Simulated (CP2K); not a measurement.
# Si2H6SO (SMILES O[SiH2]S[SiH3]) at PM6

What is the energy difference between two shapes of Si2H6SO at PM6? 

The results are computed with CP2K 2026.2.

4 further runs of the same task are left out: 2 that didn't finish, 2 set aside as unsound or not needed.

### Step 1. The molecule

The species is Si2H6SO (10 atoms), meant as a singlet with charge 0. SMILES: `O[SiH2]S[SiH3]`. Geometry: relaxed at PBE0-D4/def2-TZVP. This is one conformer, not always the lowest.

Bond lengths: O1–Si2 1.639 Å, Si2–S3 2.138 Å, S3–Si4 2.136 Å, O1–H5 0.959 Å, Si2–H6 1.488 Å, Si2–H7 1.476 Å, Si4–H8 1.488 Å, Si4–H9 1.484 Å, Si4–H10 1.483 Å. Some angles: O1–Si2–S3 113.1°, Si2–S3–Si4 96.9°, O1–Si2–H6 111.3°, O1–Si2–H7 105.5°, S3–Si2–H6 107.1°, S3–Si2–H7 108.1°, Si2–O1–H5 118.0°, S3–Si4–H8 110.6°, S3–Si4–H9 111.6°, S3–Si4–H10 106.6°.

### Step 2. Energy and forces at PM6

The input, run.inp:

```
&GLOBAL
  PROJECT run
  RUN_TYPE ENERGY_FORCE
  PRINT_LEVEL MEDIUM
&END

&FORCE_EVAL
  METHOD QUICKSTEP
  &DFT
    CHARGE 0
    MULTIPLICITY 1
    &QS
      METHOD PM6
      EPS_DEFAULT 1.0E-10
      &SE
        &COULOMB
          CUTOFF [angstrom] 50
          RC_RANGE [angstrom] 0
        &END
        &EXCHANGE
          CUTOFF [angstrom] 50
          RC_RANGE [angstrom] 0
        &END
      &END
    &END
    &POISSON
      PERIODIC NONE
      POISSON_SOLVER ANALYTIC
    &END
    &SCF
      SCF_GUESS ATOMIC
      EPS_SCF 1.0E-07
      MAX_SCF 80
      ADDED_MOS 2
      &DIAGONALIZATION
        ALGORITHM STANDARD
      &END
      &MIXING
        METHOD DIRECT_P_MIXING
        ALPHA 0.4
      &END
    &END
    &PRINT
      &MOMENTS
        PERIODIC F
        REFERENCE COM
        MAX_MOMENT 1
      &END
      &MO ON
        ENERGIES T
        OCCUPATION_NUMBERS T
        NDIGITS 6
        &EACH
          QS_SCF 0
        &END
        ADD_LAST NUMERIC
      &END
      &HIRSHFELD OFF
      &END
    &END
  &END
  &SUBSYS
    &CELL
      ABC [angstrom] 14.8 16.3 16.3
      PERIODIC NONE
    &END
    &COORD
      O     -0.787700     1.827400    -1.310100
      Si     0.445400     0.756200    -1.169600
      S     -0.218600    -1.256500    -0.892000
      Si    -0.107300    -1.272600     1.241500
      H     -1.452700     1.841800    -0.619900
      H      1.321800     1.091100    -0.014900
      H      1.177300     0.825700    -2.450000
      H     -0.775700    -0.070900     1.809400
      H      1.298800    -1.301200     1.713800
      H     -0.818200    -2.492300     1.694800
    &END
    &TOPOLOGY
      &CENTER_COORDINATES
      &END
    &END
  &END
  &PRINT
    &FORCES ON
    &END
  &END
&END
```

Launch:

```sh
OMP_NUM_THREADS=1 cp2k.psmp -i run.inp -o run.out
```

What it wrote:

```text
CP2K| version string:                                       CP2K version 2026.2
[...]
 GLOBAL| Method name                                                        CP2K
[...]
 GLOBAL| Run type                                                   ENERGY_FORCE
[...]
                             - Atoms:                                         10
[...]
                             - Spherical basis functions:                     37
[...]
 Number of electrons:                                                         26
[...]
     1 P_Mix/Diag. 0.40E+00    0.0     0.77583932       -20.2546531242 -2.03E+01
[...]
    29 DIIS/Diag.  0.13E-06    0.0     0.00000007       -25.5647845383 -1.42E-14
  *** SCF run converged in    29 steps ***
  Core-core repulsion energy [eV]:                           1295.44429334471511
  Core Hamiltonian energy [eV]:                             -1097.92042902987509
  Two-electron integral energy [eV]:                        -1786.35405919405298
  Electronic energy [eV]:                                   -1991.09745862690147
  Total energy [eV]:                                         -695.65316528218648
  Atomic reference energy [eV]:                               691.62722732578220
  Heat of formation [kcal/mol]:                               -92.84034216764057
[...]
 SE_DIPOLE| Moment [Debye]          0.26794300      -0.83883641      -2.38525581
 SE_DIPOLE| Derivative [a.u.]       0.00000000       0.00000000       0.00000000
 ENERGY| Total FORCE_EVAL ( QS ) energy [hartree]            -25.564784538312907
 FORCES| Atomic forces [hartree/bohr]
 FORCES|   Atom     x               y               z               |f|
 FORCES|      1 -5.20224890E-03 -6.27973721E-03  1.84615684E-02   2.01823686E-02
 FORCES|      2  2.83821737E-02 -1.45692419E-02 -1.33829610E-02   3.45964483E-02
 FORCES|      3  1.04161637E-03  8.61855795E-03 -2.18070902E-03   8.95097747E-03
 FORCES|      4 -1.22087852E-03 -2.65191569E-03  7.75840901E-03   8.28951817E-03
 FORCES|      5 -9.98547665E-03  1.36537335E-02 -8.40450934E-03   1.88883551E-02
 FORCES|      6 -7.77018530E-03  1.92578161E-03 -6.68923181E-03   1.04321731E-02
 FORCES|      7 -4.96765729E-03  1.25114802E-03  5.47160337E-03   7.49542753E-03
 FORCES|      8  6.90283595E-04 -2.35793985E-03 -5.55749000E-04   2.51897374E-03
 FORCES|      9 -1.86391850E-03 -5.49443041E-04 -2.58822360E-04   1.96037467E-03
 FORCES|     10  8.96291534E-04  9.59056644E-04 -2.19598325E-04   1.33092133E-03
 FORCES| Sum     2.56739074E-16  5.55111512E-16 -5.55111512E-17
 FORCES| Total atomic force                                       6.14121512E-16
[...]
```

It took 1.2 s on 1 thread of Intel Xeon Platinum 8259CL at 2.50GHz (Skylake/Cascade Lake), shared host; peak memory 0.19 GiB.

### Step 3. The distorted shape

The input, job.inp:

```
&force_eval
    method QS
    &dft
        charge 0
        multiplicity 1
        &qs
            method PM6
            eps_default 1.0E-10
            &se
                &coulomb
                    cutoff [angstrom] 50
                    rc_range [angstrom] 0
                &end coulomb
                &exchange
                    cutoff [angstrom] 50
                    rc_range [angstrom] 0
                &end exchange
            &end se
        &end qs
        &poisson
            periodic NONE
            poisson_solver ANALYTIC
        &end poisson
        &scf
            scf_guess ATOMIC
            eps_scf 1.0E-07
            max_scf 80
            added_mos 2
            &diagonalization
                algorithm STANDARD
            &end diagonalization
            &mixing
                method DIRECT_P_MIXING
                alpha 0.4
            &end mixing
        &end scf
        &print
            &moments
                periodic F
                reference COM
                max_moment 1
            &end moments
            &mo ON
                energies T
                occupation_numbers T
                ndigits 6
                &each
                    qs_scf 0
                &end each
                add_last NUMERIC
            &end mo
            &hirshfeld OFF
            &end hirshfeld
        &end print
    &end dft
    &subsys
        &cell
            abc [angstrom] 14.7 16.4 16.3
            periodic NONE
        &end cell
        &coord
            O     -0.771290     1.887805    -1.390973
            Si     0.387591     0.825168    -1.184053
            S     -0.284204    -1.288988    -0.861799
            Si    -0.188773    -1.203435     1.267592
            H     -1.375320     1.851582    -0.623481
            H      1.302457     1.066032     0.043478
            H      1.266899     0.811962    -2.378537
            H     -0.840189    -0.096535     1.917688
            H      1.269151    -1.292803     1.640659
            H     -0.860952    -2.530839     1.668000
        &end coord
        &topology
            &center_coordinates
            &end center_coordinates
        &end topology
    &end subsys
    &print
        &forces ON
        &end forces
    &end print
&end force_eval

&global
    project job
    run_type ENERGY_FORCE
    print_level MEDIUM
&end global
```

Launch:

```sh
OMP_NUM_THREADS=1 cp2k.psmp job.inp > job.out
```

What it wrote:

```text
CP2K| version string:                                       CP2K version 2026.2
[...]
 GLOBAL| Method name                                                        CP2K
[...]
 GLOBAL| Run type                                                   ENERGY_FORCE
[...]
                             - Atoms:                                         10
[...]
                             - Spherical basis functions:                     37
[...]
 Number of electrons:                                                         26
[...]
     1 P_Mix/Diag. 0.40E+00    0.0     0.78580698       -20.2574836116 -2.03E+01
[...]
    28 DIIS/Diag.  0.93E-07    0.0     0.00000007       -25.5421675593 -1.21E-13
  *** SCF run converged in    28 steps ***
  Core-core repulsion energy [eV]:                           1286.65871394292753
  Core Hamiltonian energy [eV]:                             -1096.37414006056906
  Two-electron integral energy [eV]:                        -1770.64459973386488
  Electronic energy [eV]:                                   -1981.69643992750116
  Total energy [eV]:                                         -695.03772598457385
  Atomic reference energy [eV]:                               691.62722732578220
  Heat of formation [kcal/mol]:                               -78.64797368295672
[...]
 SE_DIPOLE| Moment [Debye]          0.45199720      -1.88478533      -2.30661264
 SE_DIPOLE| Derivative [a.u.]       0.00000000       0.00000000       0.00000000
 ENERGY| Total FORCE_EVAL ( QS ) energy [hartree]            -25.542167559299330
 FORCES| Atomic forces [hartree/bohr]
 FORCES|   Atom     x               y               z               |f|
 FORCES|      1 -2.81960047E-02  1.59675275E-02  1.52722544E-02   3.58220375E-02
 FORCES|      2  7.71171760E-02 -7.04305271E-02  4.24564453E-03   1.04525325E-01
 FORCES|      3  3.12285590E-03  3.61003816E-02 -6.46899381E-03   3.68081195E-02
 FORCES|      4  8.69937988E-03 -3.87083133E-02  2.76651802E-03   3.97701691E-02
 FORCES|      5 -1.98558994E-02  1.92236683E-02 -5.56300347E-03   2.81913670E-02
 FORCES|      6 -2.20557197E-02  3.64016777E-03 -1.84574815E-02   2.89893811E-02
 FORCES|      7 -1.11561853E-02  4.09401627E-03  4.31098224E-03   1.26414401E-02
 FORCES|      8 -5.15000879E-03  1.01528959E-02  3.75352505E-03   1.19871947E-02
 FORCES|      9 -8.94471494E-03  3.37260020E-03  1.58527268E-03   9.68996630E-03
 FORCES|     10  6.41912099E-03  1.65875828E-02 -1.44471815E-03   1.78448936E-02
 FORCES| Sum    -9.02056208E-17  7.49400542E-16  5.27355937E-16
 FORCES| Total atomic force                                       9.20783639E-16
[...]
```

It took 1.3 s on 1 thread of Intel Xeon Platinum 8259CL at 2.50GHz (Skylake/Cascade Lake), shared host; peak memory 0.19 GiB.

### Step 4. Summary of results

At PM6:

```
                                                  quantity           value
                                 first shape: total energy    -25.56478 Eh
                                first shape: dipole moment          2.54 D
                                  first shape: HOMO energy        -9.57 eV
                                  first shape: LUMO energy        -0.54 eV
                                first shape: HOMO–LUMO gap         9.03 eV
    first shape: heat of formation at this unrelaxed shape  -92.8 kcal/mol
                     first shape: largest force on an atom      1.779 eV/Å
                             distorted shape: total energy    -25.54217 Eh
                            distorted shape: dipole moment          3.01 D
                              distorted shape: HOMO energy        -9.38 eV
                              distorted shape: LUMO energy        -0.70 eV
                            distorted shape: HOMO–LUMO gap         8.68 eV
distorted shape: heat of formation at this unrelaxed shape  -78.6 kcal/mol
                 distorted shape: largest force on an atom      5.375 eV/Å
                    energy change with the atoms displaced        0.615 eV
```

What this shows: With the atoms displaced the energy rises by 0.62 eV (14.2 kcal/mol). The first shape isn't relaxed at this level, so the change isn't measured from a minimum. The largest force (first shape) is 1.78 eV/Å: the shape isn't a stationary point for this species at this level.
